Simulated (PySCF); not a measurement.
# CCSDT/STO-6G run of SnCl2 (SMILES [Cl][Sn][Cl])

What is the vertical singlet–triplet gap of SnCl2 at CCSDT/STO-6G? The job is set up through a Python script.

The calculation is run with PySCF 2.14.0.

16 further runs of the same task are left out: 6 that didn't finish, 10 set aside as unsound or not needed.

## (1) The system as given

SnCl2 has 3 atoms, charge 0, and is taken as a singlet. SMILES: `[Cl][Sn][Cl]`. Geometry: a GFN2-xTB relaxation, a rough one for these elements and not checked as a minimum.

Bond lengths: Sn1–Cl2 2.378 Å, Sn1–Cl3 2.377 Å. Angles: Cl2–Sn1–Cl3 99.5°.

## (2) The energy at CCSDT/STO-6G

The input, run.py:

```python
from pyscf import gto, cc

molecule = gto.Mole()
molecule.atom = '''
Sn     0.009279    -0.013530    -1.934588
Cl     3.425318    -0.035943     0.984585
Cl    -3.434596     0.049473     0.950003
'''
molecule.unit = 'bohr'
molecule.verbose = 4
molecule.basis = 'sto-6g'
molecule.max_memory = 1860
molecule.build()

mf = molecule.RHF()
mf.conv_tol = 1e-10
mf.kernel()
if not mf.converged:
    mf = mf.newton().run(mf.mo_coeff, mf.mo_occ)

mycc = cc.CCSDT(mf, frozen=28)
mycc.kernel()
energy = mycc.e_tot
print(f'total energy: {energy:.8f} hartree')
```

Launch:

```sh
OMP_NUM_THREADS=1 python run.py
```

What it wrote:

```text
PySCF version 2.14.0

[INPUT] num. atoms = 3
[INPUT] num. electrons = 84
[INPUT] charge = 0
[INPUT] spin (= nelec alpha-beta = 2S) = 0
[INPUT] symmetry False subgroup None
[INPUT] Mole.unit = bohr
[INPUT] Symbol           X                Y                Z      unit          X                Y                Z       unit  Magmom
[INPUT]  1 Sn     0.004910235340  -0.007159767664  -1.023739882119 AA    0.009279000000  -0.013530000000  -1.934588000000 Bohr   0.0
[INPUT]  2 Cl     1.812600225754  -0.019020216492   0.521019944214 AA    3.425318000000  -0.035943000000   0.984585000000 Bohr   0.0
[INPUT]  3 Cl    -1.817509931917   0.026179984156   0.502719937906 AA   -3.434596000000   0.049473000000   0.950003000000 Bohr   0.0

nuclear repulsion = 420.480078399727
number of shells = 21
number of NR pGTOs = 270
number of NR cGTOs = 45
basis = sto-6g
ecp = {}

[... 35 lines left out ...]
converged SCF energy = -6910.42379188619
[... 16 lines left out ...]
WARN: A large `blksize` is being used, which may cause large memory consumption
[... 12 lines left out ...]
Init t2, MP2 energy = -6910.455560399981  E_corr(MP2) -0.031768513791
[... 14 lines left out ...]
RCCSDT converged
[... 3 lines left out ...]
total energy: -6910.47011011 hartree
```

It took 4.8 s on 1 thread of Intel Xeon Platinum 8488C (Sapphire Rapids), shared host; peak memory 0.13 GiB.

## (3) The triplet at the same level

The input, mol.xyz:

```xyz
3

Sn     0.004910    -0.007160    -1.023740
Cl     1.812600    -0.019020     0.521020
Cl    -1.817510     0.026180     0.502720
```

The input, job.py:

```python
from pyscf import gto, cc

system = gto.Mole()
system.atom = 'mol.xyz'
system.basis = 'sto-6g'
system.spin = 2
system.verbose = 3
system.charge = 0
system.max_memory = 1860
system.build()

hf = system.UHF()
hf.conv_tol = 1e-10
hf.kernel()
if not hf.converged:
    hf = hf.newton().run(hf.mo_coeff, hf.mo_occ)

mycc = cc.CCSDT(hf, frozen=28)
mycc.kernel()
e_final = mycc.e_tot
print(f'total energy: {e_final:.8f} hartree')
```

Launch:

```sh
OMP_NUM_THREADS=1 python job.py
```

What it wrote:

```text
WARN: HOMO -0.336117001316866 >= LUMO -0.549266824678381

converged SCF energy = -6910.38868376135  <S^2> = 2.0049987  2S+1 = 3.0033306
_make_eris_incore_UCCSDT

WARN: A large `blksize_v_aaa` is being used, which may cause large memory consumption
      for storing contraction intermediates. If memory is sufficient, consider using
      `pyscf.cc.uccsdt_highm.UCCSDT` instead.

WARN: A large `blksize_v_aab` is being used, which may cause large memory consumption
      for storing contraction intermediates. If memory is sufficient, consider using
      `pyscf.cc.uccsdt_highm.UCCSDT` instead.

UCCSDT converged
E(UCCSDT) = -6910.415524780575   E_corr = -0.02684101922065727
E_corr(same-spin) = -0.00292495701124052
E_corr(oppo-spin) = -0.0239160622094168
total energy: -6910.41552478 hartree
```

Run time: 5.4 s. Hardware: 1 thread of Intel Xeon Platinum 8488C (Sapphire Rapids), shared host; peak memory 0.14 GiB.

## (4) Outcome

At CCSDT/STO-6G, 28 core orbitals frozen:

| quantity | value |
| --- | --- |
| singlet: total energy | -6910.47011 Eh |
| singlet: dipole moment (Hartree–Fock density) | 3.52 D |
| singlet: HOMO energy (Hartree–Fock orbitals) | -6.97 eV |
| singlet: LUMO energy (Hartree–Fock orbitals) | 2.54 eV |
| singlet: HOMO–LUMO gap (Hartree–Fock orbitals) | 9.51 eV |
| singlet: correlation energy (28 core orbitals frozen) | -46.3 mEh |
| singlet: T1 diagnostic | 0.010 |
| triplet: total energy | -6910.41552 Eh |
| triplet: dipole moment (Hartree–Fock density) | 5.88 D |
| triplet: HOMO energy (Hartree–Fock orbitals) (highest over α and β) | -5.98 eV |
| triplet: LUMO energy (Hartree–Fock orbitals) (lowest over α and β) | 1.65 eV |
| triplet: correlation energy (28 core orbitals frozen) | -26.8 mEh |
| triplet: ⟨S²⟩ of the reference determinant | 2.005 |
| triplet: T1 diagnostic | 0.008 |
| vertical energy of the triplet above the singlet | 1.485 eV |

What this shows: At this shape the triplet lies 1.49 eV (143 kJ/mol) above the singlet. In a minimal basis such a difference can be off by several eV, whatever the method. Relativity is left out (singlet) although the molecule holds a heavy atom. Mulliken charges (triplet) of the mean-field density run from -0.42 on Cl2 to +0.84 on Sn1. Relativity is left out (triplet) although the molecule holds a heavy atom.
